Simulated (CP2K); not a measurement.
**CH4AlNO (SMILES C1[NH][AlH][O]1): PM6**

What is the vertical singlet–triplet gap of CH4AlNO at PM6? 

Program for the calculation: CP2K 2026.2.

3 further runs of the same task are left out: 1 that didn't finish, 2 set aside as unsound or not needed.

### 1 The system as given

CH4AlNO: 8 atoms, total charge 0, spin state singlet. As SMILES, `C1[NH][AlH][O]1`. The shape is that of a PBE0-D4/def2-TZVP optimisation.

Bond lengths: C1–N2 1.466 Å, N2–Al3 1.758 Å, C1–O4 1.423 Å, Al3–O4 1.732 Å, C1–H5 1.099 Å, C1–H6 1.099 Å, N2–H7 1.002 Å, Al3–H8 1.569 Å. Some angles: C1–N2–Al3 87.4°, N2–C1–O4 102.5°, N2–Al3–O4 80.4°, C1–O4–Al3 89.8°, C1–N2–H7 120.2°, Al3–N2–H7 152.4°, N2–C1–H5 112.7°, N2–C1–H6 112.7°, O4–C1–H5 109.9°, O4–C1–H6 109.9°.

### 2 A single-point energy at PM6

Contents of molecule.xyz:

```xyz
8

C     -0.254000     0.762000    -0.440000
N      0.576900     0.253100     0.654700
Al     0.036100    -1.359500     0.209100
O     -0.820500    -0.429100    -0.975000
H      0.332400     1.276900    -1.213500
H     -1.052500     1.431000    -0.090700
H      1.107700     0.887000     1.221500
H      0.166000    -2.878600     0.578000
```

Contents of job.inp:

```
&GLOBAL
  PROJECT job
  RUN_TYPE ENERGY
  PRINT_LEVEL MEDIUM
&END
&FORCE_EVAL
  METHOD QUICKSTEP
  &DFT
    ! Quickstep
    &QS
      METHOD PM6
      EPS_DEFAULT 1.0E-10
      &SE
        &COULOMB
          CUTOFF [angstrom] 50
          RC_RANGE [angstrom] 0
        &END
        &EXCHANGE
          CUTOFF [angstrom] 50
          RC_RANGE [angstrom] 0
        &END
      &END
    &END
    ! isolated system
    &POISSON
      PERIODIC NONE
      POISSON_SOLVER ANALYTIC
    &END
    ! self-consistent field
    &SCF
      SCF_GUESS ATOMIC
      EPS_SCF 1.0E-06
      MAX_SCF 40
      &OT
        MINIMIZER CG
        PRECONDITIONER FULL_SINGLE_INVERSE
      &END
      &OUTER_SCF
        EPS_SCF 1.0E-06
        MAX_SCF 10
      &END
    &END
    ! extra output
    &PRINT
      &MOMENTS
        PERIODIC F
        REFERENCE COM
        MAX_MOMENT 1
      &END
      &MO_CUBES
        NLUMO 1
        NHOMO -1
        WRITE_CUBE F
      &END
      &HIRSHFELD OFF
      &END
    &END
  &END
  ! atoms, cell and kinds
  &SUBSYS
    &CELL
      ABC 18.2 20.3 18.4
      PERIODIC NONE
    &END
    &TOPOLOGY
      COORD_FILE_NAME molecule.xyz
      COORD_FILE_FORMAT XYZ
      &CENTER_COORDINATES
      &END
    &END
  &END
&END
```

Started as:

```sh
$ OMP_NUM_THREADS=1 cp2k.psmp job.inp > job.out
```

Log:

```text
CP2K| version string:                                       CP2K version 2026.2
 CP2K| Input file name                                                   job.inp

 GLOBAL| Basis set file name                                           BASIS_SET
 GLOBAL| Potential file name                                           POTENTIAL
 GLOBAL| Coordinate file name                                       molecule.xyz
 GLOBAL| Method name                                                        CP2K
 GLOBAL| Project name                                                        job
 GLOBAL| Run type                                                         ENERGY
 GLOBAL| FFT library                                                       FFTW3
 GLOBAL| Diagonalization library                                       ScaLAPACK
 GLOBAL| Global print level                                               MEDIUM
 GLOBAL| Total number of message passing processes                             1
 GLOBAL| Number of threads for this process                                    1
 GLOBAL| CPU model name                                                  UNKNOWN

 CELL| Volume [angstrom^3]:                                          6798.064000
 CELL| Vector a [angstrom]:      18.200     0.000     0.000   |a| =    18.200000
 CELL| Vector b [angstrom]:       0.000    20.300     0.000   |b| =    20.300000
 CELL| Vector c [angstrom]:       0.000     0.000    18.400   |c| =    18.400000
 CELL| Angle (b,c), alpha [degree]:                                    90.000000
 CELL| Angle (a,c), beta  [degree]:                                    90.000000
 CELL| Angle (a,b), gamma [degree]:                                    90.000000
 CELL| Numerically orthorhombic:                                             YES
 CELL| Periodicity                                                          NONE

 GENERATE|  Preliminary Number of Bonds generated:                             0
 GENERATE|  Achieved consistency in connectivity generation.

                                   2008 - 2015

 SEMIEMPIRICAL|                             Coulomb Integral cutoff/taper values
 SEMIEMPIRICAL| Cutoff [a.u.]                                             94.486
 SEMIEMPIRICAL| Taper  [a.u.]                                             94.486
 SEMIEMPIRICAL| Range  [a.u.]                                              0.000

 SEMIEMPIRICAL|                            Exchange Integral cutoff/taper values
 SEMIEMPIRICAL| Cutoff [a.u.]                                             94.486
 SEMIEMPIRICAL| Taper  [a.u.]                                             94.486
 SEMIEMPIRICAL| Range  [a.u.]                                              0.000

 ATOMIC KIND INFORMATION

  1. Atomic kind: C                                     Number of atoms:       1

     Orbital Basis Set                                             Carbon_STO-6G

       Number of orbital shell sets:                                           2
       Number of orbital shells:                                               2
       Number of primitive Cartesian functions:                               12
       Number of Cartesian basis functions:                                    4
       Number of spherical basis functions:                                    4
       Norm type:                                                              2

     AE Potential information for                                         Carbon
       Gaussian exponent of the core charge distribution:               3.373250
       Electronic configuration (s p d ...):                       2   2   0   0

  2. Atomic kind: N                                     Number of atoms:       1

     Orbital Basis Set                                           Nitrogen_STO-6G

       Number of orbital shell sets:                                           2
       Number of orbital shells:                                               2
       Number of primitive Cartesian functions:                               12
       Number of Cartesian basis functions:                                    4
       Number of spherical basis functions:                                    4
       Norm type:                                                              2

     AE Potential information for                                       Nitrogen
       Gaussian exponent of the core charge distribution:               3.555556
       Electronic configuration (s p d ...):                       2   3   0   0

  3. Atomic kind: Al                                    Number of atoms:       1

     Orbital Basis Set                                          Aluminium_STO-6G

       Number of orbital shell sets:                                           3
       Number of orbital shells:                                               3
       Number of primitive Cartesian functions:                               18
       Number of Cartesian basis functions:                                   10
       Number of spherical basis functions:                                    9
       Norm type:                                                              2

     AE Potential information for                                      Aluminium
       Gaussian exponent of the core charge distribution:               1.436369
       Electronic configuration (s p d ...):                       2   1   0   0

  4. Atomic kind: O                                     Number of atoms:       1

     Orbital Basis Set                                             Oxygen_STO-6G

       Number of orbital shell sets:                                           2
       Number of orbital shells:                                               2
       Number of primitive Cartesian functions:                               12
       Number of Cartesian basis functions:                                    4
       Number of spherical basis functions:                                    4
       Norm type:                                                              2

     AE Potential information for                                         Oxygen
       Gaussian exponent of the core charge distribution:               3.753049
       Electronic configuration (s p d ...):                       2   4   0   0

  5. Atomic kind: H                                     Number of atoms:       4

     Orbital Basis Set                                           Hydrogen_STO-6G

       Number of orbital shell sets:                                           1
       Number of orbital shells:                                               1
       Number of primitive Cartesian functions:                                6
       Number of Cartesian basis functions:                                    1
       Number of spherical basis functions:                                    1
       Norm type:                                                              2

     AE Potential information for                                       Hydrogen
       Gaussian exponent of the core charge distribution:              12.500000
       Electronic configuration (s p d ...):                       1   0   0   0

 MOLECULE KIND INFORMATION

 All atoms are their own molecule, skipping detailed information

 TOTAL NUMBERS AND MAXIMUM NUMBERS

  Total number of            - Atomic kinds:                                   5
                             - Atoms:                                          8
                             - Shell sets:                                    13
                             - Shells:                                        13
                             - Primitive Cartesian functions:                 78
                             - Cartesian basis functions:                     26
                             - Spherical basis functions:                     25

  Maximum angular momentum of the orbital basis functions:                     2

 MODULE QUICKSTEP: ATOMIC COORDINATES IN ANGSTROM

   Atom Kind Element         X             Y             Z       Z(eff)     Mass
      1    1 C     6      8.818400     11.635800      8.756000   4.0000  12.0107
      2    2 N     7      9.649300     11.126900      9.850700   5.0000  14.0067
      3    3 Al   13      9.108500      9.514300      9.405100   3.0000  26.9815
[... 4 lines of this table left out ...]
      8    5 H     1      9.238400      7.995200      9.774000   1.0000   1.0079

 SCF PARAMETERS         Density guess:                                    ATOMIC
                        --------------------------------------------------------
                        max_scf:                                              40
                        max_scf_history:                                       0
                        max_diis:                                              4
                        --------------------------------------------------------
                        eps_scf:                                        1.00E-06
                        eps_scf_history:                                0.00E+00
                        eps_diis:                                       0.00E+00
                        eps_eigval:                                     1.00E-05
                        --------------------------------------------------------
                        level_shift [a.u.]:                             0.000000
                        --------------------------------------------------------
                        Outer loop SCF in use
                        No variables optimised in outer loop
                        eps_scf                                         1.00E-06
                        max_scf                                               10
                        No outer loop optimization
                        step_size                                       5.00E-01

 PW_GRID| Information for grid number                                          1
 PW_GRID| Cutoff [a.u.]                                                      1.0
 PW_GRID| spherical cutoff:                                                   NO
 PW_GRID|   Bounds   1             -7       7                Points:          15
 PW_GRID|   Bounds   2             -9       8                Points:          18
 PW_GRID|   Bounds   3             -7       7                Points:          15
 PW_GRID| Volume element (a.u.^3)   11.33         Volume (a.u.^3)     45875.6104
 PW_GRID| Grid span                                                    FULLSPACE

 POISSON| Solver                                                        ANALYTIC
 POISSON| Periodicity                                                       NONE

 Extrapolation method: initial_guess

 Number of electrons:                                                         22
 Number of occupied orbitals:                                                 11
 Number of molecular orbitals:                                                11

 Number of orbital functions:                                                 25
 Number of independent orbital functions:                                     25

 SCF WAVEFUNCTION OPTIMIZATION

  ----------------------------------- OT ---------------------------------------
  Minimizer      : CG                  : conjugate gradient
  Preconditioner : FULL_SINGLE_INVERSE : inversion of
                                         H + eS - 2*(Sc)(c^T*H*c+const)(Sc)^T
  Precond_solver : DEFAULT
  Line search    : 2PNT                : 2 energies, one gradient
  stepsize       :    0.08000000                  energy_gap     :    0.08000000
  eps_taylor     :   0.10000E-15                  max_taylor     :             4
  ----------------------------------- OT ---------------------------------------

  Step     Update method      Time    Convergence         Total energy    Change
  ------------------------------------------------------------------------------
     1 OT CG       0.80E-01    0.0     0.34313733       -21.4232656936 -2.14E+01
     - OT LS       0.11E+00    0.0                      -23.0660900269
     2 OT CG       0.11E+00    0.0     0.23104778       -23.1340397746 -1.71E+00
[... 75 lines of this table left out ...]
    40 OT CG       0.15E+00    0.0     0.00000902       -25.6544368233 -1.90E-09

  Leaving inner SCF loop after reaching    40 steps.

  Core-core repulsion energy [eV]:                           1279.37251019518840
  Core Hamiltonian energy [eV]:                             -1163.09852368042493
  Two-electron integral energy [eV]:                        -1628.73342907580195
  Electronic energy [eV]:                                   -1977.46523821832625

  Total energy [eV]:                                         -698.09272802313762

  Atomic reference energy [eV]:                               697.70789445009098
  Heat of formation [kcal/mol]:                                -8.87447372168442

  outer SCF iter =    1 RMS gradient =   0.90E-05 energy =        -25.6544368233

  ----------------------------------- OT ---------------------------------------
  Minimizer      : CG                  : conjugate gradient
  Preconditioner : FULL_SINGLE_INVERSE : inversion of
                                         H + eS - 2*(Sc)(c^T*H*c+const)(Sc)^T
  Precond_solver : DEFAULT
  Line search    : 2PNT                : 2 energies, one gradient
  stepsize       :    0.08000000                  energy_gap     :    0.08000000
  eps_taylor     :   0.10000E-15                  max_taylor     :             4
  ----------------------------------- OT ---------------------------------------

  Step     Update method      Time    Convergence         Total energy    Change
  ------------------------------------------------------------------------------
     1 OT CG       0.80E-01    0.0     0.00000619       -25.6544368248 -1.50E-09
     - OT LS       0.31E+00    0.0                      -25.6544368256
     2 OT CG       0.31E+00    0.0     0.00000293       -25.6544368265 -1.64E-09
     - OT LS       0.29E+00    0.0                      -25.6544368268
     3 OT CG       0.29E+00    0.0     0.00000124       -25.6544368268 -3.39E-10
     - OT LS       0.33E+00    0.0                      -25.6544368269
     4 OT CG       0.33E+00    0.0     0.00000051       -25.6544368269 -7.03E-11

  *** SCF run converged in     4 steps ***

  Core-core repulsion energy [eV]:                           1279.37251019518840
  Core Hamiltonian energy [eV]:                             -1163.09901674069192
  Two-electron integral energy [eV]:                        -1628.73244314848444
  Electronic energy [eV]:                                   -1977.46523831493437

  Total energy [eV]:                                         -698.09272811974597

  Atomic reference energy [eV]:                               697.70789445009098
  Heat of formation [kcal/mol]:                                -8.87447594952547

  outer SCF iter =    2 RMS gradient =   0.51E-06 energy =        -25.6544368269
  outer SCF loop converged in   2 iterations or   86 steps

 POPULATION ANALYSIS

  # Atom   Element   Kind        Atomic population                    Net charge
       1      C         1                 3.788825                      0.211175
       2      N         2                 5.753296                     -0.753296
       3      Al        3                 2.273628                      0.726372
[... 4 lines of this table left out ...]
       8      H         5                 1.063389                     -0.063389
 # Total charge                          22.000000                     -0.000000

 SE_DIPOLE| Dipole type                                             non-periodic
 SE_DIPOLE| Moment [a.u.]          -0.50999763       0.05696530      -0.63582562
 SE_DIPOLE| Moment [Debye]         -1.29628456       0.14479135      -1.61610736
 SE_DIPOLE| Derivative [a.u.]       0.00000000       0.00000000       0.00000000

 *** WARNING in qs_scf_post_se.F:140 :: Printing of MO cube files not ***
 *** implemented for Semi-Empirical method.                           ***

 ENERGY| Total FORCE_EVAL ( QS ) energy [hartree]            -25.654436826870452

 MEMORY| Estimated peak process memory [MiB]                                 139

 -------------------------------------------------------------------------------
 ----                             MULTIGRID INFO                            ----
 -------------------------------------------------------------------------------
 total grid count     :          3660              cutoff [a.u.]            1.00

 -------------------------------------------------------------------------------
 -                                                                             -
 -                                T I M I N G                                  -
 -                                                                             -
 -------------------------------------------------------------------------------
 SUBROUTINE                       CALLS  ASD         SELF TIME        TOTAL TIME
                                MAXIMUM       AVERAGE  MAXIMUM  AVERAGE  MAXIMUM
 CP2K                                 1  1.0    0.003    0.003    0.462    0.462
 qs_energies                          1  2.0    0.000    0.000    0.453    0.453
 scf_env_do_scf                       1  3.0    0.000    0.000    0.450    0.450
 scf_env_do_scf_inner_loop           86  4.0    0.005    0.005    0.438    0.438
 qs_scf_new_mos                      86  5.0    0.000    0.000    0.385    0.385
 qs_scf_loop_do_ot                   86  6.0    0.000    0.000    0.384    0.384
 ot_scf_mini                         86  7.0    0.001    0.001    0.357    0.357
 dbcsr_multiply_generic            1147 10.0    0.020    0.020    0.322    0.322
 ot_mini                             86  8.0    0.000    0.000    0.173    0.173
 qs_ot_get_derivative                44  9.0    0.000    0.000    0.153    0.153
 qs_ot_get_p                         88  8.0    0.000    0.000    0.135    0.135
 make_m2s                          2294 11.0    0.009    0.009    0.131    0.131
 qs_ot_get_derivative_diag           39 10.0    0.000    0.000    0.111    0.111
 multiply_cannon                   1147 11.0    0.056    0.056    0.092    0.092
 make_images                       2294 12.0    0.026    0.026    0.070    0.070
 -------------------------------------------------------------------------------

 -------------------------------------------------------------------------------
```

It took 0.71 s on 1 thread of Arm Neoverse V1, shared host.

(Continued in part 2 of 2.)
